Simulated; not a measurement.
# Sr2Ta: what a guessed cell relaxes into, part 3 of 4

Aim: relax a trial structure of Sr2Ta and see where it ends, then test the end with a random kick.

DFT PBE, scalar-relativistic, plane waves, PAW.

### Step 4. Another rough relaxation

The end of the coarse run is made exact in the group found at a tolerance of 0.06 Å and reduced to its primitive cell.

The input, input.yaml:

```yaml
crystal:
  lattice:
    - [5.8390607018, 0.0, 0.0]
    - [-2.9195303509, 5.056774902, 0.0]
    - [0.0, 0.0, 3.1550063646]
  atoms:
    - { symbol: Sr, position: [0.3333333333, 0.6666666667, 0.5] }
    - { symbol: Sr, position: [0.6666666667, 0.3333333333, 0.5] }
    - { symbol: Ta, position: [0.0, 0.0, 0.0] }
basis:
  ecutwfc: 420
kpoints:
  mp_grid: { grid: [3, 3, 6] }
hamiltonian:
  xc: pbe
scf:
  occupations: { method: gaussian, width: 0.1 }
  lower_state_search: "off"
output:
  forces: true
  stress: true
  eigenvalues: true
relax:
  adjacent_minimum: "off"
  f_tol: 0.04
  max_steps: 70
  cell: { stress_tol: 0.4 }
```

The run is started by

```
> dft run input.yaml --threads 1 --pin off --max-ram 2048MiB --backend cpu --events-out ev --progress --plain --runs-dir out
```

Output, cut to the lines that bear on the results:

```text
Warning: RAYON_NUM_THREADS=1 ignored (pool sized by the plan → 1); use --threads N
[...]
Pseudopotentials: kind: paw
Pseudopotential: Sr, paw, valence charge 10, recommended cutoff 420 eV (normal), Sr.paw
Pseudopotential: Ta, paw, valence charge 13, recommended cutoff 420 eV (normal), Ta.paw
Functional definition: PBE
[...]
Crystal: 3 atoms, lattice volume = 93.157 Å³
[...]
  cell:  # Å, volume = 91.6488 Å³
    - [5.811563453097462, 0.0, 6.615255016882776e-34]
    - [-2.905781726548731, 5.032961586087616, -1.082679631830617e-18]
    - [3.5744056702954945e-34, -6.755019148465529e-19, 3.133357608275142]
  atoms:
    - { symbol: Sr, position: [0.3333333333333333, 0.6666666666666666, 0.5] }
    - { symbol: Sr, position: [0.6666666666666667, 0.3333333333333333, 0.5] }
    - { symbol: Ta, position: [3.1434613983632405e-35, 4.2317924010900426e-36, 2.897817305224548e-70] }
```

Run time: 2.8 s. Hardware: 1 thread of Intel Xeon Platinum 8488C (Sapphire Rapids), shared host; peak memory 0.41 GiB.

Relaxation path:

```
step  E - E(step 1) (eV/cell)  largest force component (eV/Å)  pressure (GPa)  volume (Å³)
   1                   0.0000                          0.0000           -0.61        93.16
   2                  -0.0033                          0.0000           -0.02        91.65
   3                  -0.0032                          0.0000           -0.02        91.65
```

Step 1 is the start. Step 3 repeats the geometry before it on a plane-wave basis chosen anew for that cell, so its energy need not be comparable with the rows above.

|  | before | after | change |
| --- | --- | --- | --- |
| a (Å) | 5.839 | 5.812 | -0.5 % |
| b (Å) | 5.839 | 5.812 | -0.5 % |
| c (Å) | 3.155 | 3.133 | -0.7 % |
| volume (Å³/atom) | 31.05 | 30.55 | -1.6 % |
| shortest distance (Å) | 3.155 | 3.133 | -0.7 % |
| space group (0.01 Å) | P6/mmm | P6/mmm | same |

The run keeps the 24 symmetry operations of the start, so it could not have lowered the symmetry.

### Step 5. Full relaxation

The end of the coarse run is made exact in the group found at a tolerance of 0.06 Å and reduced to its primitive cell.

The input, input.yaml:

```yaml
crystal:
  lattice:
    - [5.8115634531, 0.0, 0.0]
    - [-2.9057817265, 5.0329615861, 0.0]
    - [0.0, 0.0, 3.1333576083]
  atoms:
    - { symbol: Sr, position: [0.3333333333, 0.6666666667, 0.5] }
    - { symbol: Sr, position: [0.6666666667, 0.3333333333, 0.5] }
    - { symbol: Ta, position: [0.0, 0.0, 0.0] }
basis:
  ecutwfc: 420
kpoints:
  mp_grid: { grid: [12, 12, 14] }
hamiltonian:
  xc: pbe
scf:
  occupations: { method: gaussian, width: 0.1 }
output:
  forces: true
  stress: true
  eigenvalues: true
  write_density: true
  write_potential: true
  elf: true
  volumetric_format: npy
relax:
  adjacent_minimum: "off"
  f_tol: 0.01
  max_steps: 80
  cell: { stress_tol: 0.05 }
```

The run is started by

```
> dft run input.yaml --threads 1 --pin off --max-ram 2048MiB --backend cpu --events-out ev --progress --plain --runs-dir out
```

Output, cut to the lines that bear on the results:

```text
Warning: RAYON_NUM_THREADS=1 ignored (pool sized by the plan → 1); use --threads N
[...]
Pseudopotentials: kind: paw
Pseudopotential: Sr, paw, valence charge 10, recommended cutoff 420 eV (normal), Sr.paw
Pseudopotential: Ta, paw, valence charge 13, recommended cutoff 420 eV (normal), Ta.paw
Functional definition: PBE
[...]
Crystal: 3 atoms, lattice volume = 91.649 Å³
[...]
  cell:  # Å, volume = 91.7923 Å³
    - [5.830829021161025, -2.8963392392425584e-11, 2.48251157374026e-33]
    - [-2.9154145105554297, 5.049646057463481, -3.964485365036387e-33]
    - [1.3384688285672563e-33, -1.3384688285672563e-33, 3.117561645516213]
  atoms:
    - { symbol: Sr, position: [0.3333333333333333, 0.6666666666666666, 0.4999999999999999] }
    - { symbol: Sr, position: [0.6666666666666666, 0.33333333333333337, 0.4999999999999999] }
    - { symbol: Ta, position: [-4.2477252108812926e-35, 2.551089004512822e-35, 0.0] }
```

It took 36 s on 1 thread of Intel Xeon Platinum 8488C (Sapphire Rapids), shared host; peak memory 0.6 GiB.

Relaxation path:

| step | E - E(step 1) (eV/cell) | largest force component (eV/Å) | pressure (GPa) | volume (Å³) |
| --- | --- | --- | --- | --- |
| 1 | 0.0000 | 0.0000 | 0.06 | 91.65 |
| 2 | -0.0009 | 0.0000 | -0.01 | 91.82 |
| 3 | -0.0010 | 0.0000 | 0.00 | 91.79 |
| 4 | -0.0010 | 0.0000 | 0.00 | 91.79 |

Step 1 is the start. Step 4 repeats the geometry before it on a plane-wave basis chosen anew for that cell, so its energy need not be comparable with the rows above.

|  | before | after | change |
| --- | --- | --- | --- |
| a (Å) | 5.812 | 5.831 | +0.3 % |
| b (Å) | 5.812 | 5.831 | +0.3 % |
| c (Å) | 3.133 | 3.118 | -0.5 % |
| volume (Å³/atom) | 30.55 | 30.60 | +0.2 % |
| shortest distance (Å) | 3.133 | 3.118 | -0.5 % |
| space group (0.01 Å) | P6/mmm | P6/mmm | same |

Forces and stress were held to the start's 24 operations: a distortion of lower symmetry was not tested.

Density in a lattice plane of the grid's cell (edges 5.83 and 5.83 Å, at 0.500 of the third edge), which holds Sr.

Ten even steps from '0' (0.07 e/Å³) to '9' (2.68 e/Å³):
```
000000000000000000000000
000000000000000000000000
000000001222100000000000
000000125775310000000000
000001479997310000000000
000014896797310000000000
000026975895100000000000
000148999952000000000000
000136887420000000110000
000123332100000123332100
000001100000002478863100
000000000000025999984100
000000000000159857962000
000000000001379769841000
000000000001379997410000
000000000001357752100000
000000000000122210000000
000000000000000000000000
000000000000000000000000
000000000000000000000000
```
Columns run along the first of these edges and rows up along the second, over one cell in 24 and 20 even steps from the bottom left corner. Atoms in the plane (fractional): Sr at (0.33, 0.67), Sr at (0.67, 0.33).

ELF in the same plane.

Values, 12 rows by 12 columns:
```
0.42 0.47 0.49 0.25 0.09 0.18 0.17 0.08 0.24 0.49 0.47 0.42
0.49 0.49 0.19 0.15 0.71 0.84 0.72 0.15 0.19 0.49 0.49 0.47
0.50 0.25 0.15 0.77 0.69 0.73 0.82 0.16 0.24 0.49 0.49 0.49
0.25 0.09 0.71 0.69 0.00 0.69 0.71 0.09 0.25 0.24 0.19 0.24
0.06 0.18 0.84 0.73 0.69 0.81 0.17 0.06 0.09 0.16 0.15 0.08
0.03 0.17 0.72 0.82 0.71 0.17 0.03 0.17 0.71 0.82 0.72 0.17
0.06 0.08 0.15 0.16 0.09 0.06 0.17 0.81 0.69 0.73 0.84 0.18
0.25 0.24 0.19 0.24 0.25 0.09 0.71 0.69 0.00 0.69 0.71 0.09
0.50 0.49 0.49 0.49 0.24 0.16 0.82 0.73 0.69 0.77 0.15 0.25
0.49 0.47 0.49 0.49 0.19 0.15 0.72 0.84 0.71 0.15 0.19 0.49
0.42 0.42 0.47 0.49 0.24 0.08 0.17 0.18 0.09 0.25 0.49 0.47
0.39 0.42 0.49 0.50 0.25 0.06 0.03 0.06 0.25 0.50 0.49 0.42
```
Columns run along the first of these edges and rows up along the second, over one cell in 12 and 12 even steps from the bottom left corner. Atoms in the plane (fractional): Sr at (0.33, 0.67), Sr at (0.67, 0.33).

Both are smooth fields of the valence electrons: close to the nuclei they are not physical.

The highest ELF values outside the cores: 0.65 between the atoms, 2.1 Å from Ta.

### Step 6. Reference for the kick test

The input, input.yaml:

```yaml
crystal:
  lattice:
    - [0.0, 0.0, 3.1175616455]
    - [5.8308290212, 0.0, 0.0]
    - [1.0e-10, 10.0992921149, 0.0]
  atoms:
    - { symbol: Sr, position: [0.5, 1.0, 0.3333333333] }
    - { symbol: Sr, position: [0.5, 0.5, 0.8333333333] }
    - { symbol: Sr, position: [0.5, 0.5, 0.1666666667] }
    - { symbol: Sr, position: [0.5, 1.0, 0.6666666667] }
    - { symbol: Ta, position: [0.0, 1.0, 0.0] }
    - { symbol: Ta, position: [0.0, 0.5, 0.5] }
basis:
  ecutwfc: 420
kpoints:
  mp_grid: { grid: [8, 4, 2] }
hamiltonian:
  xc: pbe
scf:
  occupations: { method: gaussian, width: 0.2 }
  lower_state_search: "off"
output:
  forces: true
  stress: true
  eigenvalues: true
```

The run is started by

```
> dft run input.yaml --threads 1 --pin off --max-ram 2048MiB --backend cpu --events-out ev --progress --plain --runs-dir out
```

Output, cut to the lines that bear on the results:

```text
[...]
SCF converged after 7 iterations
Free energy (F): -34034.898527 eV
[...]
E sigma→0 (E₀):  -34034.788145 eV
Entropy (-TS):   -0.220764 eV (-36.794 meV/atom)
Fermi energy:    9.951041 eV
[...]
--- Forces (eV/Å), atoms counted from 1 ---
  atom   1  Sr    -0.00000000    -0.00383301    -0.00000000
  atom   2  Sr    -0.00000000    -0.00383301    -0.00000000
  atom   3  Sr     0.00000000     0.00383301     0.00000000
  atom   4  Sr     0.00000000     0.00383301     0.00000000
  atom   5  Ta     0.00000000     0.00000000     0.00000000
  atom   6  Ta    -0.00000000     0.00000000     0.00000000
[...]
--- Stress (GPa, compression-positive) ---
        0.232998      -0.000000      -0.000000
       -0.000000      -0.011528      -0.000000
       -0.000000      -0.000000      -0.103891
  P = ⅓ Tr σ = 0.0392 GPa (0.392 kbar)
--- Band table (eV; the first three rows and the last of 30) ---
[...]
```

Run time: 5.3 s. Hardware: 1 thread of Intel Xeon Platinum 8488C (Sapphire Rapids), shared host; peak memory 0.55 GiB.

The cell holds 6 atoms, 2 times the relaxed one.

(Part 3 of 4 ends here.)
